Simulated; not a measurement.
# Na3HfO: from a guess to a relaxed structure

The task: take a trial cell of Na3HfO to zero force and stress.

Method: DFT PBE, scalar-relativistic, plane waves, PAW.

### Step 1. Starting point

It takes space group P6mm (No. 183, hexagonal). The conventional cell has a = 4.953 Å, b = 4.953 Å, c = 4.639 Å, α = 90.00°, β = 90.00°, γ = 120.00°. Na (site symmetry 2mm) is surrounded by 4 Na at 2.48 Å and 2 O at 2.49 Å and 2 Hf at 2.75 Å. Around Hf (site symmetry 6mm) lie 1 O at 1.48 Å. O (site symmetry 6mm) has 1 Hf at 1.48 Å in its first shell of neighbours.

Coordinates:

```cif
data_structure
_symmetry_space_group_name_H-M 'P 1'
_symmetry_Int_Tables_number 1
_cell_length_a 4.9534
_cell_length_b 4.9534
_cell_length_c 4.6394
_cell_angle_alpha 90.000
_cell_angle_beta 90.000
_cell_angle_gamma 120.000
_cell_volume 98.58
loop_
_atom_site_label
_atom_site_type_symbol
_atom_site_fract_x
_atom_site_fract_y
_atom_site_fract_z
_atom_site_occupancy
Na1 Na 0.50000 0.00000 0.87913 1
Na2 Na 0.00000 0.50000 0.87913 1
Na3 Na 0.50000 0.50000 0.87913 1
Hf1 Hf 0.00000 0.00000 0.62400 1
O1 O 0.00000 0.00000 0.94205 1
```

A structure generator made this guess: random cell by space group and Wyckoff sites (P6mm, No. 183). Lengths come from tabulated atomic sizes and are only a guess.

### Step 2. A first look at the guess

input.yaml reads:

```yaml
crystal:
  lattice:
    - [4.95338227, 0.0, 0.0]
    - [-2.47669114, 4.28975488, 0.0]
    - [0.0, 0.0, 4.63937908]
  atoms:
    - { symbol: Na, position: [0.5, 0.0, 0.87912954] }
    - { symbol: Na, position: [0.0, 0.5, 0.87912954] }
    - { symbol: Na, position: [0.5, 0.5, 0.87912954] }
    - { symbol: Hf, position: [0.0, 0.0, 0.62399599] }
    - { symbol: O, position: [0.0, 0.0, 0.94204824] }
basis:
  ecutwfc: 420
kpoints:
  mp_grid: { grid: [6, 6, 4] }
hamiltonian:
  xc: pbe
scf:
  occupations: { method: gaussian, width: 0.1 }
  lower_state_search: "off"
output:
  forces: true
  stress: true
  eigenvalues: true
```

Started as:

```
dft run input.yaml --threads 1 --pin off --max-ram 2560MiB --backend cpu --events-out ev --progress --plain --runs-dir out
```

Output, cut to the lines that bear on the results:

```text
Warning: RAYON_NUM_THREADS=1 ignored (pool sized by the plan → 1); use --threads N
[...]
Pseudopotentials: kind: paw
Pseudopotential: Na, paw, valence charge 9, recommended cutoff 420 eV (normal), Na.paw
Pseudopotential: Hf, paw, valence charge 26, recommended cutoff 420 eV (normal), Hf.paw
Pseudopotential: O, paw, valence charge 6, recommended cutoff 420 eV (normal), O.paw
Functional definition: PBE
[...]
Crystal: 5 atoms, lattice volume = 98.581 Å³
Basis set: ecut = 420 eV, 1929 PW (Γ), exchange–correlation on 72×72×64 points (8 copies of the dense FFT grid, shifted against one another)
Bands: 36, of which v1, the nominal top of the filled ones, is band 30 counted from 1 (29 counted from 0)
Symmetry: 12 space group operations
[...]
SCF converged after 9 iterations
Free energy (F): -20738.620589 eV
[...]
E sigma→0 (E₀):  -20738.613869 eV
Entropy (-TS):   -0.013440 eV (-2.688 meV/atom)
Fermi energy:    8.518277 eV
[...]
--- Forces (eV/Å), atoms counted from 1 ---
  atom   1  Na     0.00000000     0.00000000     1.20398090
  atom   2  Na    -0.00000000     0.00000000     1.20398090
  atom   3  Na    -0.00000000     0.00000000     1.20398090
  atom   4  Hf     0.00000000    -0.00000000   -33.47676507
  atom   5  O      0.00000000    -0.00000000    29.86469340
[...]
--- Stress (GPa, compression-positive) ---
       26.951921       0.000000       0.000000
        0.000000      26.951921       0.000000
        0.000000       0.000000      74.397373
  P = ⅓ Tr σ = 42.7671 GPa (427.671 kbar)
--- Band table (eV; the first three rows and the last of 21) ---
[...]
```

It took 8.8 s on 1 thread of Arm Neoverse V1, shared host; peak memory 0.34 GiB.

The probe gives pressure 42.8 GPa, largest force 33.48 eV/Å, gap on this mesh none (metal). A guess like this is first relaxed loosely on the coarse mesh.

[end of part 1 of 3]
